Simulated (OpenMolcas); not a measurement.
# UHF/ANO-R1 (sfX2C, RICD fitting) run of C2HF2Si (SMILES [C]#C[SiH](F)F)

We compute an energy scan of C2HF2Si. 

The calculation is run with OpenMolcas 26.06.

## (1) The structure to begin with

The species is C2HF2Si (6 atoms), meant as a doublet with charge 0. SMILES: `[C]#C[SiH](F)F`. The coordinates come from a PBE0-D4/def2-TZVP relaxation.

Bond lengths: C1–C2 1.211 Å, C2–Si3 1.812 Å, Si3–F4 1.580 Å, Si3–F5 1.580 Å, Si3–H6 1.468 Å. Angles: C1–C2–Si3 176.8°, C2–Si3–F4 108.8°, C2–Si3–F5 108.8°, F4–Si3–F5 107.9°, C2–Si3–H6 112.5°, F4–Si3–H6 109.4°, F5–Si3–H6 109.4°.

## (2) An energy scan at UHF/ANO-R1 (sfX2C, RICD fitting)

point1.xyz reads:

```xyz
6
R = 1.63
C      0.795409    -1.930525     0.980597
C      0.382309    -0.928025     0.441297
Si    -0.183000     0.459200    -0.201300
F     -1.479900     0.138200    -1.044000
F      0.904100     1.043400    -1.187100
H     -0.502800     1.463000     0.821300
```

test.inp reads:

```
* C2HF2Si Hartree-Fock

&gateway
  coord
  point1.xyz
  basis
  ANO-R1
  group
  NoSym
  ricd

&seward

&scf
  uhf
  spin
  2
  prorbitals
  0
>>> ForEach K in (1, 2, 3, 4, 5, 6, 7, 8, 9)

&gateway
  coord
  $CurrDir/point$K.xyz
  basis
  ANO-R1
  group
  NoSym
  ricd

&seward

&scf
  uhf
  spin
  2
  prorbitals
  0
  fileorb
  $Project.UhfOrb
>>> EndDo
```

Started as:

```
export MOLCAS_MEM=1860
pymolcas test.inp > test.log
```

What it wrote:

```text
--- Start Module: gateway ---

                                              &GATEWAY

                       available to each process: 1.9 GB of memory, 1 thread

++    Symmetry information:
      ---------------------

                    Character Table for C1

                             E
                    a        1  x, y, xy, Rz, z, xz, Ry, yz, Rx, I
--

++    Basis set information:
      ----------------------

      Basis set label: C.ANO-R...3S2P1D.

      Electronic valence basis set:
      ------------------
      Associated Effective Charge   6.000000 au
      Associated Actual Charge      6.000000 au
      Nuclear Model: Finite nucleus - Gaussian distribution
        Gaussian exponent, Xi/bohr**(-2):  6.80775E+08

      Shell  nPrim  nBasis  Cartesian Spherical Contaminant
         s      12       3        X
         p       7       2        X
         d       3       1                 X

      Basis set label: SI.ANO-R...4S3P1D.

      Electronic valence basis set:
      ------------------
      Associated Effective Charge  14.000000 au
      Associated Actual Charge     14.000000 au
      Nuclear Model: Finite nucleus - Gaussian distribution
        Gaussian exponent, Xi/bohr**(-2):  4.34677E+08

      Shell  nPrim  nBasis  Cartesian Spherical Contaminant
         s      16       4        X
         p      11       3        X
         d       7       1                 X

      Basis set label: F.ANO-R...3S2P1D.

      Electronic valence basis set:
      ------------------
      Associated Effective Charge   9.000000 au
      Associated Actual Charge      9.000000 au
      Nuclear Model: Finite nucleus - Gaussian distribution
        Gaussian exponent, Xi/bohr**(-2):  5.35469E+08

      Shell  nPrim  nBasis  Cartesian Spherical Contaminant
         s      13       3        X
         p       8       2        X
         d       4       1                 X

      Basis set label: H.ANO-R...2S1P.

      Electronic valence basis set:
      ------------------
      Associated Effective Charge   1.000000 au
      Associated Actual Charge      1.000000 au
      Nuclear Model: Finite nucleus - Gaussian distribution
        Gaussian exponent, Xi/bohr**(-2):  2.12482E+09

      Shell  nPrim  nBasis  Cartesian Spherical Contaminant
         s       7       2        X
         p       4       1        X
--

++    Molecular structure info:
      -------------------------

                    ************************************************
                    **** Cartesian Coordinates / bohr, angstrom ****
                    ************************************************

     Center  Label                x              y              z                     x              y              z
        1      C1               1.503105      -3.648164       1.853060              0.795409      -1.930525       0.980597
        2      C2               0.722459      -1.753713       0.833930              0.382309      -0.928025       0.441297
        3      SI3             -0.345820       0.867762      -0.380402             -0.183000       0.459200      -0.201300
        4      F4              -2.796606       0.261160      -1.972874             -1.479900       0.138200      -1.044000
        5      F5               1.708501       1.971740      -2.243294              0.904100       1.043400      -1.187100
        6      H6              -0.950154       2.764669       1.552032             -0.502800       1.463000       0.821300

                    ***************************************
                    *    InterNuclear Distances / bohr    *
                    ***************************************

               1 C1            2 C2            3 SI3           4 F4            5 F5            6 H6
    1 C1       0.000000
    2 C2       2.288444        0.000000
    3 SI3      5.366606        3.080253        0.000000
    4 F4       6.957593        4.931702        2.985010        0.000000
    5 F5       6.957415        4.931591        2.984857        4.826510        0.000000
    6 H6       6.872665        4.871251        2.774487        4.701266        4.701243        0.000000

                    *******************************************
                    *    InterNuclear Distances / angstrom    *
                    *******************************************

               1 C1            2 C2            3 SI3           4 F4            5 F5            6 H6
    1 C1       0.000000
    2 C2       1.210992        0.000000
    3 SI3      2.839886        1.630000        0.000000
    4 F4       3.681799        2.609744        1.579599        0.000000
    5 F5       3.681705        2.609686        1.579518        2.554079        0.000000
    6 H6       3.636858        2.577755        1.468195        2.487803        2.487791        0.000000

                    **************************************
                    *    Valence Bond Angles / degree    *
                    **************************************
                          Atom centers                 Phi
                      4 F4       3 SI3      5 F5       107.90
                      4 F4       3 SI3      6 H6       109.37
                      5 F5       3 SI3      6 H6       109.37
--

            Nuclear Potential Energy            208.26203361 au

--- Stop Module: gateway /rc=_RC_ALL_IS_WELL_ ---

--- Start Module: seward ---

                                              &SEWARD

                       available to each process: 1.9 GB of memory, 1 thread

[... 48 lines left out ...]
      Nuclear repulsion energy =  208.26203361
[... 45 lines left out ...]
++ Convergence information
                               UHF SCF        iterations: Energy and convergence statistics
[... 22 lines left out ...]
       Convergence after  18 Iterations
[... 3 lines left out ...]
 *                                             SCF/KS-DFT Program, Final results                                             *
 *                                                       Final Results                                                       *
[... 84 lines left out ...]
      Title: Natural orbitals
[... 58 lines left out ...]
      Dipole Moment (debye):
[... 196 lines left out ...]
      Nuclear repulsion energy =  208.26203361
[... 45 lines left out ...]
++ Convergence information
                               UHF SCF        iterations: Energy and convergence statistics
[... 6 lines left out ...]
       Convergence after   2 Iterations
[... 3 lines left out ...]
 *                                             SCF/KS-DFT Program, Final results                                             *
 *                                                       Final Results                                                       *
[... 84 lines left out ...]
      Title: Natural orbitals
[... 64 lines left out ...]
      Dipole Moment (debye):
[... 198 lines left out ...]
      Nuclear repulsion energy =  158.76842302
[... 45 lines left out ...]
++ Convergence information
                               UHF SCF        iterations: Energy and convergence statistics
[... 12 lines left out ...]
       Convergence after   8 Iterations
[... 3 lines left out ...]
 *                                             SCF/KS-DFT Program, Final results                                             *
 *                                                       Final Results                                                       *
[... 24 lines left out ...]
      Total        0.0020  -0.0022   1.0116  -0.4671  -0.4671  -0.0773
--

      No orbitals printed

++    Molecular charges:
      ------------------

      Mulliken charges per centre
      ---------------------------

                            C1                      C2                      SI3                     F4                      F5                      H6
                     alpha        beta       alpha        beta       alpha        beta       alpha        beta       alpha        beta       alpha        beta
      Total        4.0772      1.9219      1.9233      4.0780      7.0655      6.2338      4.7146      4.6771      4.7146      4.6771      0.5049      0.4120
      Total              5.9990                  6.0013                 13.2992                  9.3918                  9.3918                  0.9169

      Charge            0.0010                 -0.0013                  0.7008                 -0.3918                 -0.3918                  0.0831

      Total electronic charge=   45.000000

      Total            charge=   -0.000000
--

++    Static properties:
      ------------------

      LoProp Charges per center

                   C1       C2       SI3      F4       F5       H6
      Nuclear      6.0000   6.0000  14.0000   9.0000   9.0000   1.0000
      Electronic  -5.9980  -6.0022 -12.9884  -9.4671  -9.4671  -1.0773

      Total        0.0020  -0.0022   1.0116  -0.4671  -0.4671  -0.0773
--

++    Natural Bond Order analysis
      ---------------------------
      Based on LoProp computed density
      -------------------------------------------------------------------------------------
      Atom A       Atom B       Bond Order
        SI3          H6             0.792
      -------------------------------------------------------------------------------------
      NBO located      1.583 electrons involved in    1 bonds.
      NBO located      0.998 non-bonded electrons on atom C1
      NBO located      0.998 non-bonded electrons on atom C2
      NBO located      0.982 non-bonded electrons on atom SI3
      NBO located      1.000 non-bonded electrons on atom SI3
      NBO located      0.999 non-bonded electrons on atom SI3
      NBO located      0.997 non-bonded electrons on atom SI3
      NBO located      0.998 non-bonded electrons on atom SI3
      NBO located      1.000 non-bonded electrons on atom F4
      NBO located      1.005 non-bonded electrons on atom F4
      NBO located      1.000 non-bonded electrons on atom F5
      NBO located      1.020 non-bonded electrons on atom F5
      The remaining   11.848 electrons are to be considered as diffuse
--

++    Molecular orbitals:
      -------------------

      Title: Natural orbitals

      Molecular orbitals for symmetry species 1: a

          Orbital            1         2         3         4         5         6         7         8         9        10
          Energy          -69.0400  -26.2982  -26.2970   -5.9159   -4.2125   -4.1950   -8.9240   -5.6346   -0.9571  -11.2483
          Occ. No.          2.0000    2.0000    2.0000    2.0000    2.0000    2.0000    2.0000    2.0000    2.0000    2.0000

[... 78 lines of this table left out ...]
       79 H6     2pz        0.0000    0.0001    0.0001   -0.0007   -0.0001    0.0012    0.0009    0.0014   -0.0001    0.0002

          Orbital           11        12        13        14        15        16        17        18        19        20
          Energy           -1.3006   -2.3628   -1.3612   -0.8788   -0.7781   -0.7553   -0.7253   -0.9699   -0.6948   -0.3996
          Occ. No.          2.0000    2.0000    2.0000    2.0000    2.0000    1.9999    1.9998    1.9988    1.9987    1.8274

[... 78 lines of this table left out ...]
       79 H6     2pz        0.0002    0.0034    0.0000    0.0036    0.0003    0.0005    0.0020   -0.0079    0.0196   -0.0001

          Orbital           21        22        23        24        25        26        27        28        29        30
          Energy           -0.3996   -0.3677   -0.1572   -0.1973    0.2198    0.2198    0.6044    0.6670    0.8109    1.0384
          Occ. No.          1.8274    1.2264    1.0000    0.7736    0.1726    0.1726    0.0013    0.0012    0.0002    0.0001

[... 78 lines of this table left out ...]
       79 H6     2pz        0.0000    0.0000    0.0056   -0.0006    0.0000   -0.0000    0.1014    0.0433   -0.1361    0.0007

          Orbital           31        32        33        34        35        36        37        38        39        40
          Energy            0.7832    0.7238    1.0633    1.2411    2.3739    0.7728    1.7697    1.8123    1.5173    1.6158
          Occ. No.          0.0000    0.0000    0.0000    0.0000    0.0000    0.0000    0.0000    0.0000    0.0000    0.0000

[... 78 lines of this table left out ...]
       79 H6     2pz       -0.0008    0.1767    0.1449    0.1229   -0.0040    0.0084   -0.0109    0.0250   -0.0511    0.1987

          Orbital           41        42        43        44        45        46        47        48        49        50
          Energy            1.3526    1.8078    2.0119    1.4533    1.7183    0.4387    0.5742    1.3196    0.9323    1.1827
          Occ. No.          0.0000    0.0000    0.0000    0.0000    0.0000    0.0000    0.0000    0.0000    0.0000    0.0000

[... 78 lines of this table left out ...]
       79 H6     2pz        0.0077   -0.2356    0.0914    0.0153    0.2173   -0.1458   -0.0615   -0.0419    0.0491    0.2393

          Orbital           51        52        53        54        55        56        57        58        59        60
          Energy            0.8558    2.1023    2.2861    1.1843    1.3109    1.4245    2.9470    0.6397    2.2995    1.1237
          Occ. No.          0.0000    0.0000    0.0000    0.0000    0.0000    0.0000    0.0000    0.0000    0.0000    0.0000

[... 78 lines of this table left out ...]
       79 H6     2pz        0.0064    0.0731    0.1595   -0.3737    0.8441    0.3144   -0.0346    0.1427   -0.1641   -0.0111

          Orbital           61        62        63        64        65        66        67
          Energy            3.3417    2.4599    2.7757    1.3029    2.2403    1.0222    1.6199
          Occ. No.          0.0000    0.0000    0.0000    0.0000    0.0000    0.0000    0.0000

[... 78 lines of this table left out ...]
       79 H6     2pz       -0.0345    0.0183   -0.0468    0.0006    0.1150    0.0003    0.0008
--

++    Molecular properties:
      ---------------------

      Charge (e):
                      =   -0.0000
      Dipole Moment (debye):
      Origin of the operator (angstrom)=    0.3214   -0.8271    0.0645
                   X=  1.3425E-01               Y= -7.7168E-02               Z=  1.7412E+00           Total=  1.7481E+00
      Quadrupole Moment (debye*angstrom):
      Origin of the operator (angstrom)=    0.3214   -0.8271    0.0645
                  XX= -3.7425E+01              XY= -1.9662E+00              XZ= -5.8212E-01              YY= -3.2668E+01
                  YZ=  1.8324E+00              ZZ= -3.6237E+01
      In traceless form (debye*angstrom)
                  XX= -2.9732E+00              XY= -2.9493E+00              XZ= -8.7317E-01              YY=  4.1637E+00
                  YZ=  2.7486E+00              ZZ= -1.1905E+00
--

--- Stop Module: scf /rc=_RC_ALL_IS_WELL_ ---
--- Module scf spent 1 second ---

>>> END FOREACH

.##################.
.# Happy landing! #.
.##################.

    Timing: Wall=46.37 User=42.53 System=3.77
```

Run time: 47 s. Hardware: 1 thread of Arm Neoverse V2, shared host; peak memory 0.084 GiB.

The scan, from its lowest point:

```csv
Si3–C2 (Å),energy (kJ/mol)
1.630,56.7
1.812,0.0
1.993,28.7
2.265,133.6
2.627,282.0
3.080,373.0
3.623,401.1
4.348,407.5
5.435,408.4
```

## (3) Summary of results

Level: UHF/ANO-R1 (sfX2C, RICD fitting).

| quantity | value |
| --- | --- |
| lowest energy of the scan | -565.02438 Eh |
